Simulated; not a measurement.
# Zr2Ti: a trial structure relaxed

Where does Zr2Ti go from the start given, CaCl2 type (Pnnm, No. 58)?

Method: DFT PBE, scalar-relativistic, plane waves, PAW.

### Step 1. The system as given

Symmetry: Pnnm, No. 58, orthorhombic system. The conventional cell has a = 5.227 Å, b = 5.386 Å, c = 3.518 Å, α = 90.00°, β = 90.00°, γ = 90.00°. Around Zr (site symmetry m) lie 3 Ti at 2.26 to 2.32 Å. Ti (site symmetry 2/m) has 6 Zr at 2.26 to 2.32 Å as nearest neighbours.

As a file:

```
Zr Ti
1.0
     5.22675    0.00000    0.00000
     0.00000    5.38590    0.00000
     0.00000    0.00000    3.51800
Zr Ti
4 2
Direct
  0.22500 0.82500 0.50000
  0.72500 0.67500 0.00000
  0.77500 0.17500 0.50000
  0.27500 0.32500 0.00000
  0.50000 0.50000 0.50000
  0.00000 0.00000 0.00000
```

### Step 2. A first look at the start

File input.yaml:

```yaml
crystal:
  lattice:
    - [5.2267472574, 0.0, 0.0]
    - [0.0, 5.3858950104, 0.0]
    - [0.0, 0.0, 3.5180029617]
  atoms:
    - { symbol: Zr, position: [0.225, 0.825, 0.5] }
    - { symbol: Zr, position: [0.725, 0.675, 0.0] }
    - { symbol: Zr, position: [0.775, 0.175, 0.5] }
    - { symbol: Zr, position: [0.275, 0.325, 0.0] }
    - { symbol: Ti, position: [0.5, 0.5, 0.5] }
    - { symbol: Ti, position: [0.0, 0.0, 0.0] }
basis:
  ecutwfc: 420
kpoints:
  mp_grid: { grid: [4, 4, 6] }
hamiltonian:
  xc: pbe
scf:
  occupations: { method: gaussian, width: 0.1 }
  lower_state_search: "off"
output:
  forces: true
  stress: true
  eigenvalues: true
```

Command:

```
> dft run input.yaml --threads 1 --pin off --max-ram 2560MiB --backend cpu --events-out ev --progress --plain --runs-dir out
```

Standard output (excerpt; [...] marks lines left out):

```text
Warning: RAYON_NUM_THREADS=1 ignored (pool sized by the plan → 1); use --threads N
[...]
Pseudopotentials: kind: paw
Pseudopotential: Zr, paw, valence charge 12, recommended cutoff 420 eV (normal), Zr.paw
Pseudopotential: Ti, paw, valence charge 12, recommended cutoff 420 eV (normal), Ti.paw
Functional definition: PBE
[...]
Crystal: 6 atoms, lattice volume = 99.034 Å³
Basis set: ecut = 420 eV, 1935 PW (Γ), exchange–correlation on 72×72×48 points (8 copies of the dense FFT grid, shifted against one another)
Bands: 44, of which v1, the nominal top of the filled ones, is band 36 counted from 1 (35 counted from 0)
Symmetry: 8 space group operations
Space group: Pnnm (ITA 58), of the structure as read, at distance tolerance 4.6e-5 Å
k-points: 36 of 96
[...]
SCF iter   1: F=—  HF=-21722.899014 eV  |F-HF|=—  |Δ(HF+E_count)|=         —  Δρ=2.08e-2  dr2=5.91e-1  ethr=1.77e-3  ⟨swp⟩=5.6  Hψ=6311  notcnv=0
[...]
SCF iter   7: F=-21722.819087 eV  HF=-21722.819087 eV  |F-HF|=4.83e-8  |Δ(HF+E_count)|=   1.55e-7  Δρ=7.52e-6  dr2=8.12e-8  ethr=1.39e-10  ⟨swp⟩=7.5  Hψ=6908  notcnv=0
[...]
SCF converged after 7 iterations
Free energy (F): -21722.819087 eV
[...]
E sigma→0 (E₀):  -21722.797741 eV
Entropy (-TS):   -0.042693 eV (-7.115 meV/atom)
Fermi energy:    18.088007 eV
[...]
--- Forces (eV/Å), atoms counted from 1 ---
  atom   1  Zr     1.52966810    -0.68285823     0.00000000
  atom   2  Zr     1.52966810     0.68285823     0.00000000
  atom   3  Zr    -1.52966810     0.68285823     0.00000000
  atom   4  Zr    -1.52966810    -0.68285823     0.00000000
  atom   5  Ti    -0.00000000     0.00000000     0.00000000
  atom   6  Ti     0.00000000     0.00000000     0.00000000
[...]
--- Stress (GPa, compression-positive) ---
       49.220719       0.000000       0.000000
        0.000000      46.159056       0.000000
        0.000000       0.000000      56.329055
  P = ⅓ Tr σ = 50.5696 GPa (505.696 kbar)
--- Band table (eV; the first three rows and the last of 36) ---
[...]
```

It took 10 s on 1 thread of Arm Neoverse V1, shared host; peak memory 0.42 GiB.

The probe gives pressure 50.6 GPa, largest force 1.68 eV/Å, gap on this mesh none (metal). With stress or forces this large, a rough relaxation on a coarse mesh goes ahead of the careful one.

### Step 3. Rough relaxation on the coarse mesh

input.yaml, as its differences from that of step 2:

```diff
@@ -25 +25,6 @@
   eigenvalues: true
+relax:
+  adjacent_minimum: "off"
+  f_tol: 0.04
+  max_steps: 70
+  cell: { stress_tol: 0.4 }
```

Command:

```
> dft run input.yaml --threads 1 --pin off --max-ram 2560MiB --backend cpu --events-out ev --progress --plain --runs-dir out
```

Standard output:

```text
Warning: RAYON_NUM_THREADS=1 ignored (pool sized by the plan → 1); use --threads N
Engine: dft, aarch64-unknown-linux-gnu
Pseudopotentials: kind: paw
Pseudopotential: Zr, paw, valence charge 12, recommended cutoff 420 eV (normal), Zr.paw
Pseudopotential: Ti, paw, valence charge 12, recommended cutoff 420 eV (normal), Ti.paw
Functional definition: PBE
  parameter kappa = 0.804
  parameter beta = 0.06672455060314922
  exchange = pbe_x(kappa = kappa, mu = beta*pi^2/3)
  correlation = pbe_c(beta = beta)
Crystal: 6 atoms, lattice volume = 99.034 Å³
Basis set: ecut = 420 eV, 1935 PW (Γ), exchange–correlation on 72×72×48 points (8 copies of the dense FFT grid, shifted against one another)
Bands: 44, of which v1, the nominal top of the filled ones, is band 36 counted from 1 (35 counted from 0)
Symmetry: 8 space group operations
Space group: Pnnm (ITA 58), of the structure as read, at distance tolerance 4.6e-5 Å
k-points: 36 of 96
Non-local potential: Zr, projectors of the file, l = 0: 3, l = 1: 2, l = 2: 2, l = 3: 2
Non-local potential: Ti, projectors of the file, l = 0: 3, l = 1: 2, l = 2: 3, l = 3: 1
PAW form: soft (Blöchl's): semilocal exchange-correlation on the pseudo side does not see the compensation charge
PAW one-centre angular grid: Zr, 590 points (default); XC on 64 Gauss nodes
PAW one-centre angular grid: Ti, 590 points (default); XC on 64 Gauss nodes
Initial density: superposition of atomic densities (neutral atoms: chi_scale 0, normalization atom), corrected by the library's trained network
Initial wavefunctions: pseudopotential atomic-orbital guess
Functional: x = pbe(κ = 0.804, μ = 0.2195149727645171), c = pbe(β = 0.06672455060314922)
SCF iter   1: F=—  HF=-21722.899014 eV  |F-HF|=—  |Δ(HF+E_count)|=         —  Δρ=2.08e-2  dr2=5.91e-1  ethr=1.77e-3  ⟨swp⟩=5.6  Hψ=6311  notcnv=0
preconditioner: auto → Kerker (q_TF=auto, 2.587 Å⁻¹)  [metal: Δε(μ)=0.008 eV  Ē_g=3.350 eV  σ=0.100 eV  W_gap=0.05  n_scr=30 (ndim 8)  ℏωp=18.3 eV  f_vac=0.000  D(μ)=8.58/eV (n_scr^D=108)]
SCF iter   2: F=—  HF=-21722.833770 eV  |F-HF|=—  |Δ(HF+E_count)|=   6.52e-2  Δρ=9.08e-3  dr2=1.06e-1  ethr=8.21e-4  ⟨swp⟩=2.0  Hψ=2091  notcnv=0  defer=52
SCF iter   3: F=—  HF=-21722.819010 eV  |F-HF|=—  |Δ(HF+E_count)|=   1.48e-2  Δρ=1.87e-3  dr2=2.48e-3  ethr=1.48e-4  ⟨swp⟩=2.0  Hψ=1963  notcnv=0  defer=52
SCF iter   4: F=—  HF=-21722.818986 eV  |F-HF|=—  |Δ(HF+E_count)|=   2.46e-5  Δρ=4.28e-4  dr2=2.28e-4  ethr=3.44e-6  ⟨swp⟩=2.0  Hψ=1944  notcnv=0  defer=52
SCF iter   5: F=—  HF=-21722.818959 eV  |F-HF|=—  |Δ(HF+E_count)|=   2.64e-5  Δρ=9.76e-5  dr2=9.52e-6  ethr=3.17e-7  ⟨swp⟩=2.0  Hψ=1938  notcnv=0  defer=52
SCF iter   6: F=—  HF=-21722.819087 eV  |F-HF|=—  |Δ(HF+E_count)|=   1.28e-4  Δρ=3.29e-5  dr2=1.17e-6  ethr=1.32e-8  ⟨swp⟩=2.0  Hψ=1972  notcnv=0  defer=61
SCF iter   7: F=-21722.819087 eV  HF=-21722.819087 eV  |F-HF|=4.81e-8  |Δ(HF+E_count)|=   1.55e-7  Δρ=7.51e-6  dr2=8.11e-8  ethr=1.39e-10  ⟨swp⟩=7.5  Hψ=6903  notcnv=0
SCF 1 converged in 7 iterations: F = -21722.819087 eV  dr2 = 8.11e-8
relax step   1: F+E_penalty+E_count = -21722.81908710 eV  Δ(F+E_penalty+E_count) = +0.000e0 eV  max|allowed force component| = 1.530e0 eV/Å  Δτ_max = 0.0000 Å  P = +50.570 GPa  Ω = 99.034 Å³  (7 SCF iters, dr2 threshold 1.00e-7 eV, accepted)
[... from here on, the SCF cycles and remarks between the steps are left out ...]
relax step   2: F+E_penalty+E_count = -21726.38124605 eV  Δ(F+E_penalty+E_count) = -3.562e0 eV  max|allowed force component| = 1.018e0 eV/Å  Δτ_max = 0.0325 Å  P = +25.086 GPa  Ω = 113.809 Å³  energy of the carried Pulay correction = -5.587e-3 eV  (7 SCF iters, dr2 threshold 6.00e-7 eV, accepted)
relax step   3: F+E_penalty+E_count = -21728.05927966 eV  Δ(F+E_penalty+E_count) = -1.678e0 eV  max|allowed force component| = 7.972e-1 eV/Å  Δτ_max = 0.0596 Å  P = +11.223 GPa  Ω = 126.639 Å³  energy of the carried Pulay correction = -9.850e-3 eV  (7 SCF iters, dr2 threshold 6.00e-7 eV, accepted)
relax step   4: F+E_penalty+E_count = -21728.93369316 eV  Δ(F+E_penalty+E_count) = -8.744e-1 eV  max|allowed force component| = 5.815e-1 eV/Å  Δτ_max = 0.0990 Å  P = +3.522 GPa  Ω = 135.768 Å³  energy of the carried Pulay correction = -1.260e-2 eV  (7 SCF iters, dr2 threshold 6.00e-7 eV, accepted)
relax step   5: F+E_penalty+E_count = -21729.57487331 eV  Δ(F+E_penalty+E_count) = -6.412e-1 eV  max|allowed force component| = 1.503e-1 eV/Å  Δτ_max = 0.1279 Å  P = -1.302 GPa  Ω = 140.701 Å³  energy of the carried Pulay correction = -1.401e-2 eV  (7 SCF iters, dr2 threshold 6.00e-7 eV, accepted)
relax step   6: F+E_penalty+E_count = -21730.03380358 eV  Δ(F+E_penalty+E_count) = -4.589e-1 eV  max|allowed force component| = 2.747e-1 eV/Å  Δτ_max = 0.0590 Å  P = -3.476 GPa  Ω = 141.379 Å³  energy of the carried Pulay correction = -1.420e-2 eV  (6 SCF iters, dr2 threshold 6.00e-7 eV, accepted)
relax step   7: F+E_penalty+E_count = -21730.46596822 eV  Δ(F+E_penalty+E_count) = -4.322e-1 eV  max|allowed force component| = 3.321e-1 eV/Å  Δτ_max = 0.0323 Å  P = -1.905 GPa  Ω = 136.121 Å³  energy of the carried Pulay correction = -1.271e-2 eV  (6 SCF iters, dr2 threshold 6.00e-7 eV, accepted)
relax step   8: F+E_penalty+E_count = -21730.77492656 eV  Δ(F+E_penalty+E_count) = -3.090e-1 eV  max|allowed force component| = 3.891e-1 eV/Å  Δτ_max = 0.0748 Å  P = -0.372 GPa  Ω = 130.994 Å³  energy of the carried Pulay correction = -1.119e-2 eV  (7 SCF iters, dr2 threshold 6.00e-7 eV, accepted)
relax step   9: F+E_penalty+E_count = -21730.81343543 eV  Δ(F+E_penalty+E_count) = -3.851e-2 eV  max|allowed force component| = 3.890e-1 eV/Å  Δτ_max = 0.0231 Å  P = +2.419 GPa  Ω = 126.208 Å³  energy of the carried Pulay correction = -9.714e-3 eV  (6 SCF iters, dr2 threshold 6.00e-7 eV, accepted)
relax step  10: F+E_penalty+E_count = -21730.93952879 eV  Δ(F+E_penalty+E_count) = -1.261e-1 eV  max|allowed force component| = 1.071e-1 eV/Å  Δτ_max = 0.1530 Å  P = -0.499 GPa  Ω = 128.858 Å³  energy of the carried Pulay correction = -1.054e-2 eV  (7 SCF iters, dr2 threshold 6.00e-7 eV, accepted)
relax step  11: F+E_penalty+E_count = -21730.97607551 eV  Δ(F+E_penalty+E_count) = -3.655e-2 eV  max|allowed force component| = 1.179e-1 eV/Å  Δτ_max = 0.0554 Å  P = -0.144 GPa  Ω = 127.510 Å³  energy of the carried Pulay correction = -1.012e-2 eV  (6 SCF iters, dr2 threshold 6.00e-7 eV, accepted)
relax step  12: F+E_penalty+E_count = -21731.04377932 eV  Δ(F+E_penalty+E_count) = -6.770e-2 eV  max|allowed force component| = 2.177e-1 eV/Å  Δτ_max = 0.0933 Å  P = -0.451 GPa  Ω = 126.225 Å³  energy of the carried Pulay correction = -9.720e-3 eV  (6 SCF iters, dr2 threshold 6.00e-7 eV, accepted)
relax step  13: F+E_penalty+E_count = -21731.17387282 eV  Δ(F+E_penalty+E_count) = -1.301e-1 eV  max|allowed force component| = 1.883e-1 eV/Å  Δτ_max = 0.1559 Å  P = +0.001 GPa  Ω = 123.770 Å³  energy of the carried Pulay correction = -8.939e-3 eV  (6 SCF iters, dr2 threshold 6.00e-7 eV, accepted)
relax step  14: F+E_penalty+E_count = -21731.19590560 eV  Δ(F+E_penalty+E_count) = -2.203e-2 eV  max|allowed force component| = 2.608e-1 eV/Å  Δτ_max = 0.1775 Å  P = +1.186 GPa  Ω = 121.274 Å³  energy of the carried Pulay correction = -8.127e-3 eV  (6 SCF iters, dr2 threshold 6.00e-7 eV, accepted)
relax step  15: F+E_penalty+E_count = -21731.22494256 eV  Δ(F+E_penalty+E_count) = -2.904e-2 eV  max|allowed force component| = 2.755e-2 eV/Å  Δτ_max = 0.0381 Å  P = +0.567 GPa  Ω = 122.730 Å³  energy of the carried Pulay correction = -8.603e-3 eV  (6 SCF iters, dr2 threshold 6.00e-7 eV, accepted)
relax step  16: F+E_penalty+E_count = -21731.21852156 eV  Δ(F+E_penalty+E_count) = +6.421e-3 eV  max|allowed force component| = 5.749e-2 eV/Å  Δτ_max = 0.0352 Å  P = -0.048 GPa  Ω = 124.359 Å³  energy of the carried Pulay correction = -9.128e-3 eV  (6 SCF iters, dr2 threshold 6.00e-7 eV, rejected (line search))
relax step  17: F+E_penalty+E_count = -21731.23075209 eV  Δ(F+E_penalty+E_count) = -5.810e-3 eV  max|allowed force component| = 3.716e-3 eV/Å  Δτ_max = 0.0007 Å  P = -0.114 GPa  Ω = 123.821 Å³  energy of the carried Pulay correction = -8.955e-3 eV  (7 SCF iters, accepted)
relax step  18: F+E_penalty+E_count = -21732.16381787 eV  Δ(F+E_penalty+E_count) = -9.331e-1 eV  max|allowed force component| = 1.153e-2 eV/Å  Δτ_max = 0.0000 Å  P = +7.026 GPa  Ω = 123.821 Å³  stress off target by 1.86e1 GPa  SCF on the basis re-selected at this cell (its energy is not comparable with the rows above)  (7 SCF iters)
relax step  19: F+E_penalty+E_count = -21732.39532179 eV  Δ(F+E_penalty+E_count) = -2.315e-1 eV  max|allowed force component| = 6.914e-2 eV/Å  Δτ_max = 0.0026 Å  P = +4.933 GPa  Ω = 126.155 Å³  energy of the carried Pulay correction = -3.478e-4 eV  (6 SCF iters, dr2 threshold 6.00e-7 eV, accepted)
relax step  20: F+E_penalty+E_count = -21732.69312203 eV  Δ(F+E_penalty+E_count) = -2.978e-1 eV  max|allowed force component| = 3.540e-2 eV/Å  Δτ_max = 0.0712 Å  P = +3.828 GPa  Ω = 127.300 Å³  energy of the carried Pulay correction = -5.906e-4 eV  (6 SCF iters, dr2 threshold 6.00e-7 eV, accepted)
relax step  21: F+E_penalty+E_count = -21733.01383194 eV  Δ(F+E_penalty+E_count) = -3.207e-1 eV  max|allowed force component| = 3.072e-2 eV/Å  Δτ_max = 0.0972 Å  P = +2.721 GPa  Ω = 128.168 Å³  energy of the carried Pulay correction = -8.309e-4 eV  (6 SCF iters, dr2 threshold 6.00e-7 eV, accepted)
relax step  22: F+E_penalty+E_count = -21733.21066581 eV  Δ(F+E_penalty+E_count) = -1.968e-1 eV  max|allowed force component| = 6.005e-2 eV/Å  Δτ_max = 0.0465 Å  P = +1.264 GPa  Ω = 129.463 Å³  energy of the carried Pulay correction = -1.159e-3 eV  (6 SCF iters, dr2 threshold 6.00e-7 eV, accepted)
relax step  23: F+E_penalty+E_count = -21733.29149744 eV  Δ(F+E_penalty+E_count) = -8.083e-2 eV  max|allowed force component| = 1.200e-2 eV/Å  Δτ_max = 0.0152 Å  P = +0.318 GPa  Ω = 130.691 Å³  energy of the carried Pulay correction = -1.495e-3 eV  (6 SCF iters, dr2 threshold 6.00e-7 eV, accepted)
relax step  24: F+E_penalty+E_count = -21733.29915763 eV  Δ(F+E_penalty+E_count) = -7.660e-3 eV  max|allowed force component| = 2.551e-2 eV/Å  Δτ_max = 0.0048 Å  P = -0.298 GPa  Ω = 131.363 Å³  energy of the carried Pulay correction = -1.682e-3 eV  (6 SCF iters, dr2 threshold 6.00e-7 eV, accepted)
relax step  25: F+E_penalty+E_count = -21733.31703962 eV  Δ(F+E_penalty+E_count) = -1.788e-2 eV  max|allowed force component| = 2.687e-2 eV/Å  Δτ_max = 0.0000 Å  P = -0.076 GPa  Ω = 131.363 Å³  stress off target by 3.85e-1 GPa  SCF on the basis re-selected at this cell (its energy is not comparable with the rows above)  (6 SCF iters)
basis re-selected at this cell: Δ(F+E_penalty+E_count) = -1.788e-2 eV, ΔP = +0.222 GPa vs the last step (what re-selecting the basis moved, of the pressure what is left beyond the Pulay correction that the steps carried, after the strain that the cell walked since its last selection, with what the two solves' SCF thresholds leave and, on support functions, any second-order correction that the steps lacked; it is no measure of the basis error at this ecutwfc). The dense FFT grid was sized anew with the basis: this SCF ran on 60×36×24 points, the steps before it on 50×40×24, so part of this shift can come from that change (see relax.cell in the input reference). This SCF's stress stands 3.85e-1 GPa from its target on what of the cell is left free (relax.cell.stress_tol is 4.00e-1 GPa) and its largest allowed force component is 2.69e-2 eV/Å (relax.f_tol is 4.00e-2 eV/Å): within both
SCF converged after 6 iterations
Free energy (F): -21733.317040 eV
Harris-Foulkes:  -21733.317040 eV  (|F-HF|=1.27e-10)
Internal energy: -21733.267168 eV  (E = F + TS)
E sigma→0 (E₀):  -21733.292104 eV
Entropy (-TS):   -0.049871 eV (-8.312 meV/atom)
Fermi energy:    13.197152 eV
--- Per-component energies (eV) ---
  E_band       = -730.576461
  E_kinetic    = 1875.975402
  E_local      = -4362.472096  (includes V_loc(G=0)·N_el)
  E_nonlocal   = 341.421486
  E_hartree    = 1542.595872
  E_xc         = -839.935269
  E_vxc        = -1005.457050  (∫ρ·V_xc dr)
  E_paw        = -13912.568106  (= ΣΔE_a)
  E_vpaw       = -665.236548  (= ΣTr[D̂ρ^β])
  E_aug_tail   = 0.000340  (compensation charges beyond the density's cutoff)
  E_ewald      = -6378.284797
  E_smearing   = -0.049871  (= −TS)
  E_closure    = -0.000000  (closes the sum)
  Σ components = -21733.317040   (vs F -21733.317040, Δ=0.00e0)
--- Forces (eV/Å), atoms counted from 1 ---
  atom   1  Zr    -0.02687483     0.00009078     0.00000000
  atom   2  Zr    -0.02687483    -0.00009078     0.00000000
  atom   3  Zr     0.02687483    -0.00009078    -0.00000000
  atom   4  Zr     0.02687483     0.00009078    -0.00000000
  atom   5  Ti     0.00000000     0.00000000    -0.00000000
  atom   6  Ti     0.00000000    -0.00000000     0.00000000
  max |Σ_I F_I| component: 1.04e-17 eV/Å
--- Stress (GPa, compression-positive) ---
        0.310864      -0.000000      -0.000000
       -0.000000      -0.384776      -0.000000
       -0.000000      -0.000000      -0.154675
  P = ⅓ Tr σ = -0.0762 GPa (-0.762 kbar)
--- Band table (eV; the first three rows and the last of 36) ---
  k-point 0: bands = ["-43.5477", "-43.5475", "-35.2732", "-35.2465", "-35.1677", "-35.1394", "-19.8570", "-19.8540", "-19.7652", "-19.7578", "-19.6953", "-19.6949", "-13.6239", "-13.6063", "-13.4540", "-13.4350", "-13.1542", "-13.1191", "-12.9393", "-12.9126", "-12.9026", "-12.8803", "-12.7475", "-12.7236", "7.7084", "9.8482", "10.1612", "10.4801", "11.4671", "11.7474", "11.8870", "11.9365", "12.4651", "12.9228", "13.1605", "13.1928", "13.6632", "13.7003", "13.7091", "14.0425", "14.3216", "14.5858", "14.6513", "14.8002"]
[... 3 lines left out ...]
--- Relaxed structure (23 steps of the walk, 22 accepted, 2 SCFs on fresh bases) ---
  F+E_penalty+E_count = -21733.31703962 eV   max|allowed force component| = 2.687e-2 eV/Å   (the final SCF, on the basis selected at the relaxed cell)
  cell:  # Å, volume = 131.3627 Å³
    - [8.533080553686618, 0.0, 0.0]
    - [0.0, 5.141662709240664, 0.0]
    - [0.0, 0.0, 2.994074320871898]
  atoms:
    - { symbol: Zr, position: [0.3143651306952934, 0.9999824502463622, 0.5] }
    - { symbol: Zr, position: [0.8143651306952933, 0.5000175497536375, 0.0] }
    - { symbol: Zr, position: [0.6856348693047064, 1.7549753637621036e-5, 0.5] }
    - { symbol: Zr, position: [0.1856348693047067, 0.49998245024636245, 0.0] }
    - { symbol: Ti, position: [0.49999999999999994, 0.49999999999999994, 0.5] }
    - { symbol: Ti, position: [5.116691561871916e-19, 4.831295836514939e-19, 0.0] }
```

Wall time 5.4 min (1 thread of Arm Neoverse V1, shared host); peak memory 0.5 GiB.

The steps of the relaxation:

| step | E - E(step 1) (eV/cell) | largest force component (eV/Å) | pressure (GPa) | volume (Å³) |
| --- | --- | --- | --- | --- |
| 1 | 0.0000 | 1.5297 | 50.57 | 99.03 |
| 2 | -3.5622 | 1.0176 | 25.09 | 113.81 |
| 3 | -5.2402 | 0.7972 | 11.22 | 126.64 |
| 4 | -6.1146 | 0.5815 | 3.52 | 135.77 |
| 5 | -6.7558 | 0.1503 | -1.30 | 140.70 |
| 6 | -7.2147 | 0.2747 | -3.48 | 141.38 |
| 7 | -7.6469 | 0.3321 | -1.91 | 136.12 |
| 8 | -7.9558 | 0.3891 | -0.37 | 130.99 |
| 9 | -7.9943 | 0.3890 | 2.42 | 126.21 |
| 10 | -8.1204 | 0.1071 | -0.50 | 128.86 |
| 11 | -8.1570 | 0.1179 | -0.14 | 127.51 |
| 12 | -8.2247 | 0.2177 | -0.45 | 126.22 |
| 13 | -8.3548 | 0.1883 | 0.00 | 123.77 |
| 14 | -8.3768 | 0.2608 | 1.19 | 121.27 |
| 15 | -8.4059 | 0.0276 | 0.57 | 122.73 |
| 16 | -8.3994 | 0.0575 | -0.05 | 124.36 |
| 17 | -8.4117 | 0.0037 | -0.11 | 123.82 |
| 18 | -9.3447 | 0.0115 | 7.03 | 123.82 |
| 19 | -9.5762 | 0.0691 | 4.93 | 126.15 |
| 20 | -9.8740 | 0.0354 | 3.83 | 127.30 |
| 21 | -10.1947 | 0.0307 | 2.72 | 128.17 |
| 22 | -10.3916 | 0.0600 | 1.26 | 129.46 |
| 23 | -10.4724 | 0.0120 | 0.32 | 130.69 |
| 24 | -10.4801 | 0.0255 | -0.30 | 131.36 |
| 25 | -10.4980 | 0.0269 | -0.08 | 131.36 |

Step 1 is the start. Steps 18, 25 each repeat the geometry before them on a plane-wave basis chosen anew, so the energy can jump there without any move. Step 16 was tried and not accepted.

|  | before | after | change |
| --- | --- | --- | --- |
| a (Å) | 5.227 | 8.533 | +63.3 % |
| b (Å) | 5.386 | 5.142 | -4.5 % |
| c (Å) | 3.518 | 2.994 | -14.9 % |
| volume (Å³/atom) | 16.51 | 21.89 | +32.6 % |
| shortest distance (Å) | 2.265 | 2.994 | +32.2 % |
| space group (0.01 Å) | Pnnm | Immm | changed |

(Continued in part 2 of 2.)
